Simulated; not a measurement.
# Hf3SiO8: the cell at several levels of theory, part 3 of 3

The system is Hf3SiO8 in the tetragonal host structure, a generated structure that needn't be the ground state.

Plane waves.

**4. PBEsol: cell and atoms**

Start: the result of step 2.

input.yaml reads:

```yaml
crystal:
  lattice:
    - [3.43067316, 0.0, 0.0]
    - [0.0, 7.1638197004, 0.0]
    - [0.0, 0.0, 5.4475497086]
  atoms:
    - { symbol: Hf, position: [0.5, 0.0, 0.5286676935] }
    - { symbol: Hf, position: [0.0, 0.7590704502, 0.014704977] }
    - { symbol: O, position: [0.5, 0.7181061755, 0.3393086613] }
    - { symbol: O, position: [0.0, 0.0, 0.2364545054] }
    - { symbol: O, position: [0.0, 0.0, 0.7200529589] }
    - { symbol: O, position: [0.5, 0.7652256998, 0.8235681496] }
    - { symbol: Si, position: [0.5, 0.5, 0.4686265179] }
    - { symbol: Hf, position: [0.0, 0.2409295498, 0.014704977] }
    - { symbol: O, position: [0.5, 0.2818938245, 0.3393086613] }
    - { symbol: O, position: [0.0, 0.5, 0.1019312647] }
    - { symbol: O, position: [0.0, 0.5, 0.5891034836] }
    - { symbol: O, position: [0.5, 0.2347743002, 0.8235681496] }
kpoints:
  mp_grid: { grid: [6, 4, 4] }
hamiltonian:
  xc: pbesol
scf:
  occupations: { method: fermi_dirac, width: 0.02 }
relax:
  f_tol: 0.005
  cell: {}
```

Log:

```text
Engine: dft, x86_64-unknown-linux-gnu
Pseudopotentials: kind: paw
Pseudopotential: Hf, paw, valence charge 26, recommended cutoff 420 eV (normal), Hf.paw
Pseudopotential: O, paw, valence charge 6, recommended cutoff 420 eV (normal), O.paw
Pseudopotential: Si, paw, valence charge 4, recommended cutoff 420 eV (normal), Si.paw
Functional definition: PBEsol
  exchange = pbesol_x
  correlation = pbesol_c
Crystal: 12 atoms, lattice volume = 133.883 Å³
Basis set: ecut = 420 eV, 2607 PW (Γ), exchange–correlation on 48×96×80 points (8 copies of the dense FFT grid, shifted against one another)
Bands: 78, of which v1, the nominal top of the filled ones, is band 65 counted from 1 (64 counted from 0)
Symmetry: 4 space group operations
Space group: Pmm2 (ITA 25), of the structure as read, at distance tolerance 5.1e-5 Å
k-points: 36 of 96 (time reversal used)
Non-local potential: Hf, projectors of the file, l = 0: 3, l = 1: 2, l = 2: 2, l = 3: 3
Non-local potential: O, projectors of the file, l = 0: 2, l = 1: 2, l = 2: 1
Non-local potential: Si, projectors of the file, l = 0: 2, l = 1: 2, l = 2: 2
PAW form: soft (Blöchl's): semilocal exchange-correlation on the pseudo side does not see the compensation charge
PAW frozen core: Hf, regenerated for the run's functional, and the local potential with it (the file was generated under x = pbe(κ = 0.804, μ = 0.2195149727645171), c = pbe(β = 0.06672455060314922))
PAW frozen core: O, regenerated for the run's functional, and the local potential with it (the file was generated under x = pbe(κ = 0.804, μ = 0.2195149727645171), c = pbe(β = 0.06672455060314922))
PAW frozen core: Si, regenerated for the run's functional, and the local potential with it (the file was generated under x = pbe(κ = 0.804, μ = 0.2195149727645171), c = pbe(β = 0.06672455060314922))
PAW one-centre angular grid: Hf, 590 points (default); XC on 64 Gauss nodes
PAW one-centre angular grid: O, 110 points (default); XC on 64 Gauss nodes
PAW one-centre angular grid: Si, 110 points (default); XC on 64 Gauss nodes
Initial density: superposition of atomic densities (neutral atoms: chi_scale 0, normalization atom), corrected by the library's trained network
Initial wavefunctions: pseudopotential atomic-orbital guess
Functional: x = pbesol(κ = 0.804, μ = 0.12345679012345678), c = pbesol(β = 0.046)
SCF iter   1: F=—  HF=-51919.441622 eV  |F-HF|=—  |Δ(HF+E_count)|=         —  Δρ=1.85e-2  dr2=4.09e-1  ethr=1.77e-3  ⟨swp⟩=6.0  Hψ=10107  notcnv=0  defer=37
preconditioner: auto → Resta (q_TF=auto, 2.715 Å⁻¹)  ε∞=5.3  [insulator: Δε(μ)=2.661 eV  Ē_g=17.236 eV  σ=0.020 eV  W_gap=1.00  n_scr=44 (ndim 8)  ℏωp=35.7 eV  f_vac=0.042  D(μ)=0.00/eV (n_scr^D=0)  ε∞_Penn≈5.3]
SCF iter   2: F=—  HF=-51919.341248 eV  |F-HF|=—  |Δ(HF+E_count)|=   1.00e-1  Δρ=3.52e-3  dr2=1.35e-2  ethr=3.15e-4  ⟨swp⟩=2.0  Hψ=4830  notcnv=0  defer=239
SCF iter   3: F=—  HF=-51919.339935 eV  |F-HF|=—  |Δ(HF+E_count)|=   1.31e-3  Δρ=1.82e-3  dr2=4.92e-3  ethr=1.04e-5  ⟨swp⟩=2.0  Hψ=4165  notcnv=0  defer=239
SCF iter   4: F=—  HF=-51919.340492 eV  |F-HF|=—  |Δ(HF+E_count)|=   5.57e-4  Δρ=1.07e-3  dr2=1.62e-3  ethr=3.78e-6  ⟨swp⟩=2.0  Hψ=5094  notcnv=0  defer=239
SCF iter   5: F=—  HF=-51919.339971 eV  |F-HF|=—  |Δ(HF+E_count)|=   5.21e-4  Δρ=3.02e-4  dr2=1.57e-4  ethr=1.24e-6  ⟨swp⟩=2.0  Hψ=4189  notcnv=0  defer=239
SCF iter   6: F=—  HF=-51919.338700 eV  |F-HF|=—  |Δ(HF+E_count)|=   1.27e-3  Δρ=9.34e-5  dr2=1.24e-5  ethr=1.21e-7  ⟨swp⟩=2.0  Hψ=4909  notcnv=0  defer=239
SCF iter   7: F=—  HF=-51919.339265 eV  |F-HF|=—  |Δ(HF+E_count)|=   5.65e-4  Δρ=3.77e-5  dr2=1.92e-6  ethr=9.54e-9  ⟨swp⟩=2.0  Hψ=5018  notcnv=0  defer=239
SCF iter   8: F=—  HF=-51919.339266 eV  |F-HF|=—  |Δ(HF+E_count)|=   1.65e-7  Δρ=8.77e-6  dr2=1.38e-7  ethr=1.47e-9  ⟨swp⟩=2.0  Hψ=4282  notcnv=0  defer=239
SCF iter   9: F=-51919.339265 eV  HF=-51919.339266 eV  |F-HF|=8.14e-8  |Δ(HF+E_count)|=   2.72e-8  Δρ=8.62e-6  dr2=8.21e-8  ethr=7.69e-11  ⟨swp⟩=5.0  Hψ=10632  notcnv=0
SCF 1 converged in 9 iterations: F = -51919.339265 eV  dr2 = 8.21e-8
relax step   1: F+E_penalty+E_count = -51919.33926547 eV  Δ(F+E_penalty+E_count) = +0.000e0 eV  max|allowed force component| = 1.083e-1 eV/Å  Δτ_max = 0.0000 Å  P = -6.809 GPa  Ω = 133.883 Å³  (9 SCF iters, dr2 threshold 1.00e-7 eV, accepted)
[... from here on, the SCF cycles and remarks between the steps are left out ...]
relax step   2: F+E_penalty+E_count = -51919.46004535 eV  Δ(F+E_penalty+E_count) = -1.208e-1 eV  max|allowed force component| = 2.860e-1 eV/Å  Δτ_max = 0.0367 Å  P = +1.635 GPa  Ω = 128.214 Å³  energy of the carried Pulay correction = +2.859e-2 eV  (8 SCF iters, dr2 threshold 1.20e-6 eV, accepted)
relax step   3: F+E_penalty+E_count = -51919.46756848 eV  Δ(F+E_penalty+E_count) = -7.523e-3 eV  max|allowed force component| = 1.008e-1 eV/Å  Δτ_max = 0.0178 Å  P = +0.301 GPa  Ω = 128.987 Å³  energy of the carried Pulay correction = +2.461e-2 eV  (6 SCF iters, dr2 threshold 1.20e-6 eV, accepted)
relax step   4: F+E_penalty+E_count = -51919.46953488 eV  Δ(F+E_penalty+E_count) = -1.966e-3 eV  max|allowed force component| = 6.185e-2 eV/Å  Δτ_max = 0.0063 Å  P = -0.005 GPa  Ω = 128.977 Å³  energy of the carried Pulay correction = +2.467e-2 eV  (5 SCF iters, dr2 threshold 1.20e-6 eV, accepted)
relax step   5: F+E_penalty+E_count = -51919.47139813 eV  Δ(F+E_penalty+E_count) = -1.863e-3 eV  max|allowed force component| = 4.164e-2 eV/Å  Δτ_max = 0.0069 Å  P = -0.014 GPa  Ω = 128.800 Å³  energy of the carried Pulay correction = +2.558e-2 eV  (5 SCF iters, dr2 threshold 2.39e-7 eV, accepted)
relax step   6: F+E_penalty+E_count = -51919.47246924 eV  Δ(F+E_penalty+E_count) = -1.071e-3 eV  max|allowed force component| = 1.573e-2 eV/Å  Δτ_max = 0.0060 Å  P = -0.022 GPa  Ω = 128.666 Å³  energy of the carried Pulay correction = +2.626e-2 eV  (6 SCF iters, dr2 threshold 1.08e-7 eV, accepted)
relax step   7: F+E_penalty+E_count = -51919.47277984 eV  Δ(F+E_penalty+E_count) = -3.106e-4 eV  max|allowed force component| = 3.604e-2 eV/Å  Δτ_max = 0.0094 Å  P = +0.006 GPa  Ω = 128.625 Å³  energy of the carried Pulay correction = +2.647e-2 eV  (8 SCF iters, dr2 threshold 2.59e-8 eV, accepted)
relax step   8: F+E_penalty+E_count = -51919.47293638 eV  Δ(F+E_penalty+E_count) = -1.565e-4 eV  max|allowed force component| = 1.407e-2 eV/Å  Δτ_max = 0.0017 Å  P = +0.015 GPa  Ω = 128.606 Å³  energy of the carried Pulay correction = +2.657e-2 eV  (5 SCF iters, dr2 threshold 8.12e-8 eV, accepted)
relax step   9: F+E_penalty+E_count = -51919.47283804 eV  Δ(F+E_penalty+E_count) = +9.835e-5 eV  max|allowed force component| = 1.035e-2 eV/Å  Δτ_max = 0.0047 Å  P = -0.039 GPa  Ω = 128.629 Å³  energy of the carried Pulay correction = +2.645e-2 eV  (6 SCF iters, dr2 threshold 1.24e-8 eV, accepted)
relax step  10: F+E_penalty+E_count = -51919.47298241 eV  Δ(F+E_penalty+E_count) = -1.444e-4 eV  max|allowed force component| = 5.634e-3 eV/Å  Δτ_max = 0.0016 Å  P = +0.004 GPa  Ω = 128.603 Å³  energy of the carried Pulay correction = +2.659e-2 eV  (6 SCF iters, dr2 threshold 8.35e-9 eV, accepted)
relax step  11: F+E_penalty+E_count = -51919.47296142 eV  Δ(F+E_penalty+E_count) = +2.099e-5 eV  max|allowed force component| = 1.369e-3 eV/Å  Δτ_max = 0.0003 Å  P = +0.004 GPa  Ω = 128.608 Å³  energy of the carried Pulay correction = +2.656e-2 eV  (5 SCF iters, dr2 threshold 1.98e-9 eV, accepted)
relax step  12: F+E_penalty+E_count = -51919.45122296 eV  Δ(F+E_penalty+E_count) = +2.174e-2 eV  max|allowed force component| = 1.861e-3 eV/Å  Δτ_max = 0.0000 Å  P = -0.288 GPa  Ω = 128.608 Å³  stress off target by 3.23e-1 GPa  SCF on the basis re-selected at this cell (its energy is not comparable with the rows above)  (8 SCF iters)
relax step  13: F+E_penalty+E_count = -51919.45261937 eV  Δ(F+E_penalty+E_count) = -1.396e-3 eV  max|allowed force component| = 1.508e-2 eV/Å  Δτ_max = 0.0112 Å  P = -0.022 GPa  Ω = 128.373 Å³  energy of the carried Pulay correction = +1.223e-3 eV  (6 SCF iters, dr2 threshold 2.61e-7 eV, accepted)
relax step  14: F+E_penalty+E_count = -51919.45261655 eV  Δ(F+E_penalty+E_count) = +2.815e-6 eV  max|allowed force component| = 6.288e-3 eV/Å  Δτ_max = 0.0030 Å  P = -0.015 GPa  Ω = 128.383 Å³  energy of the carried Pulay correction = +1.170e-3 eV  (6 SCF iters, dr2 threshold 1.42e-8 eV, accepted)
relax step  15: F+E_penalty+E_count = -51919.45266351 eV  Δ(F+E_penalty+E_count) = -4.695e-5 eV  max|allowed force component| = 4.198e-3 eV/Å  Δτ_max = 0.0016 Å  P = -0.001 GPa  Ω = 128.375 Å³  energy of the carried Pulay correction = +1.207e-3 eV  (6 SCF iters, dr2 threshold 2.47e-9 eV, accepted)
relax step  16: F+E_penalty+E_count = -51919.45156205 eV  Δ(F+E_penalty+E_count) = +1.101e-3 eV  max|allowed force component| = 4.211e-3 eV/Å  Δτ_max = 0.0000 Å  P = -0.010 GPa  Ω = 128.375 Å³  stress off target by 2.54e-2 GPa  SCF on the basis re-selected at this cell (its energy is not comparable with the rows above)  (5 SCF iters)
basis re-selected at this cell: Δ(F+E_penalty+E_count) = +1.101e-3 eV, ΔP = -0.008 GPa vs the last step (what re-selecting the basis moved, of the pressure what is left beyond the Pulay correction that the steps carried, after the strain that the cell walked since its last selection, with what the two solves' SCF thresholds leave and, on support functions, any second-order correction that the steps lacked; it is no measure of the basis error at this ecutwfc). This SCF's stress stands 2.54e-2 GPa from its target on what of the cell is left free (relax.cell.stress_tol is 5.00e-2 GPa) and its largest allowed force component is 4.21e-3 eV/Å (relax.f_tol is 5.00e-3 eV/Å): within both
SCF converged after 5 iterations
Free energy (F): -51919.451562 eV
Harris-Foulkes:  -51919.451562 eV  (|F-HF|=0.00e0)
Internal energy: -51919.451562 eV  (E = F + TS)
E sigma→0 (E₀):  -51919.451562 eV
Fermi energy:    14.861052 eV
--- Per-component energies (eV) ---
  E_band       = -9.694717
  E_kinetic    = 2716.618179
  E_local      = -20754.448502  (includes V_loc(G=0)·N_el)
  E_nonlocal   = -3301.970504
  E_hartree    = 9477.294865
  E_xc         = -1532.729274
  E_vxc        = -1596.023376  (∫ρ·V_xc dr)
  E_paw        = -22141.140791  (= ΣΔE_a)
  E_vpaw       = 3971.520332  (= ΣTr[D̂ρ^β])
  E_aug_tail   = 0.019801  (compensation charges beyond the density's cutoff)
  E_ewald      = -16387.162474
  E_core_change = 4.067139  (= ΣΔE_core)
  E_smearing   = -0.000000  (= −TS)
  E_closure    = -0.000000  (closes the sum)
  Σ components = -51919.451562   (vs F -51919.451562, Δ=0.00e0)
--- Forces (eV/Å), atoms counted from 1 ---
  atom   1  Hf    -0.00000000    -0.00000000    -0.00421061
  atom   2  Hf     0.00000000    -0.00211776     0.00146018
  atom   3  O     -0.00000000     0.00098874    -0.00124325
  atom   4  O      0.00000000     0.00000000     0.00133715
  atom   5  O     -0.00000000    -0.00000000     0.00157999
  atom   6  O      0.00000000    -0.00081936    -0.00058126
  atom   7  Si     0.00000000     0.00000000     0.00222392
  atom   8  Hf     0.00000000     0.00211776     0.00146018
  atom   9  O     -0.00000000    -0.00098874    -0.00124325
  atom  10  O      0.00000000     0.00000000    -0.00009802
  atom  11  O     -0.00000000    -0.00000000    -0.00009943
  atom  12  O      0.00000000     0.00081936    -0.00058126
  max |Σ_I F_I| component: 4.36e-6 eV/Å
--- Stress (GPa, compression-positive) ---
        0.009800       0.000000       0.000000
        0.000000      -0.013872       0.000000
        0.000000       0.000000      -0.025379
  P = ⅓ Tr σ = -0.0098 GPa (-0.098 kbar)
--- Band table (eV; the first three rows and the last of 36) ---
  k-point 0: bands = ["-47.6776", "-46.8421", "-46.8350", "-16.5865", "-16.3861", "-16.3242", "-16.0416", "-15.7537", "-15.7456", "-15.6236", "-15.5587", "-15.5427", "-5.6665", "-4.5173", "-4.2968", "-3.6303", "-3.3485", "-3.2861", "-3.2167", "-2.5576", "2.4357", "2.4421", "2.4462", "2.4535", "2.4702", "2.4914", "2.5234", "3.2810", "3.3024", "3.3077", "3.3085", "3.3128", "3.3282", "3.3282", "3.3416", "3.3417", "3.3463", "3.3469", "3.3637", "3.3692", "3.4297", "7.2480", "7.4274", "7.5633", "8.0516", "8.2624", "8.3065", "8.8084", "9.0224", "9.2697", "9.9362", "10.1137", "10.3950", "10.6754", "11.1992", "11.3958", "11.4428", "11.5275", "11.6440", "11.9491", "12.0586", "12.2240", "12.7965", "13.0051", "13.4713", "16.2260", "17.9305", "17.9668", "18.4777", "18.4865", "19.0634", "19.3669", "19.7106", "19.9229", "20.6831", "20.9930", "21.2647", "21.9922"]
[... 3 lines left out ...]
--- Relaxed structure (14 steps of the walk, 14 accepted, 2 SCFs on fresh bases) ---
  F+E_penalty+E_count = -51919.45156205 eV   max|allowed force component| = 4.211e-3 eV/Å   (the final SCF, on the basis selected at the relaxed cell)
  cell:  # Å, volume = 128.3755 Å³
    - [3.403573260903027, 2.536785893597985e-18, 5.39949953268318e-18]
    - [5.297233491124541e-18, 7.068393225293108, -1.1614299651721336e-32]
    - [8.573839807536228e-18, -8.831807238224452e-33, 5.336128943340994]
  atoms:
    - { symbol: Hf, position: [0.49999999999999994, 1.3400262900266903e-21, 0.525826967159824] }
    - { symbol: Hf, position: [3.3903364367616434e-19, 0.7581089023552735, 0.012123185616266173] }
    - { symbol: O, position: [0.49999999999999994, 0.7197672230078886, 0.3363781909689546] }
    - { symbol: O, position: [5.454055344309586e-20, 1.3400262900265767e-21, 0.23583575221223027] }
    - { symbol: O, position: [-2.8362124984150926e-19, 1.3400262900267729e-21, 0.7232705931442468] }
    - { symbol: O, position: [0.49999999999999994, 0.7604550101628823, 0.8166065035006227] }
    - { symbol: Si, position: [0.49999999999999994, 0.49999999999999994, 0.4731482534496963] }
    - { symbol: Hf, position: [1.1611498012647973e-19, 0.24189109764472638, 0.012123185616266173] }
    - { symbol: O, position: [0.49999999999999994, 0.2802327769921113, 0.3363781909689546] }
    - { symbol: O, position: [-1.0327186194043649e-18, 0.49999999999999994, 0.1136472796189237] }
    - { symbol: O, position: [-7.890741568789401e-19, 0.49999999999999994, 0.5980553940433913] }
    - { symbol: O, position: [0.49999999999999994, 0.23954498983711783, 0.8166065035006227] }
```

Run time: 45 s. Hardware: 1 × NVIDIA H100 80GB HBM3 with 2 threads of AMD EPYC 7R13 (Zen 3), shared host; peak host memory 1.3 GiB.

Ionic steps:

```tsv
step	energy change (meV/atom)	largest force (eV/Å)	pressure (GPa)	volume (Å³/atom)
1	0.0	0.1083	-6.81	11.157
2	-10.1	0.2860	1.64	10.685
3	-10.7	0.1008	0.30	10.749
4	-10.9	0.0618	0.00	10.748
5	-11.0	0.0416	-0.01	10.733
6	-11.1	0.0157	-0.02	10.722
7	-11.1	0.0360	0.01	10.719
8	-11.1	0.0141	0.01	10.717
9	-11.1	0.0103	-0.04	10.719
10	-11.1	0.0056	0.00	10.717
11	-11.1	0.0014	0.00	10.717
12	-9.3	0.0019	-0.29	10.717
13	-9.4	0.0151	-0.02	10.698
14	-9.4	0.0063	-0.01	10.699
15	-9.4	0.0042	0.00	10.698
16	-9.4	0.0042	-0.01	10.698
```

Steps 12, 16 solve the same cell on a plane-wave basis chosen anew, so the energy can jump there without a move.

The table lists every geometry solved, with passes on a fresh basis, whose energies don't compare exactly with the rows above.

|  | before | after | change |
| --- | --- | --- | --- |
| a (Å) | 3.431 | 3.404 | -0.79 % |
| b (Å) | 7.164 | 7.068 | -1.33 % |
| c (Å) | 5.448 | 5.336 | -2.05 % |
| volume (Å³/atom) | 11.157 | 10.698 | -4.11 % |
| shortest distance (Å) | 1.714 | 1.716 | +0.14 % |
| space group | Pmm2 | Pmm2 | same |

**5. All levels compared**

What follows sums up all 3 parts.

```
 level  a (Å)  b (Å)  c (Å)  volume (Å³/atom)  space group  SCF geometries
   PBE  3.431  7.164  5.448            11.157         Pmm2              31
r2SCAN  3.392  7.130  5.384            10.849         Pmm2              13
PBEsol  3.404  7.068  5.336            10.698         Pmm2              16
```

**Reading.** From the start to the first minimum the volume moved by +16.9 %. PBEsol gives the smallest cell and PBE the largest; they differ by 4.3 % in volume, a mean of 1.4 % in length. The meshes differ: PBE 8×4×6, r2SCAN 6×4×4, PBEsol 6×4×4.
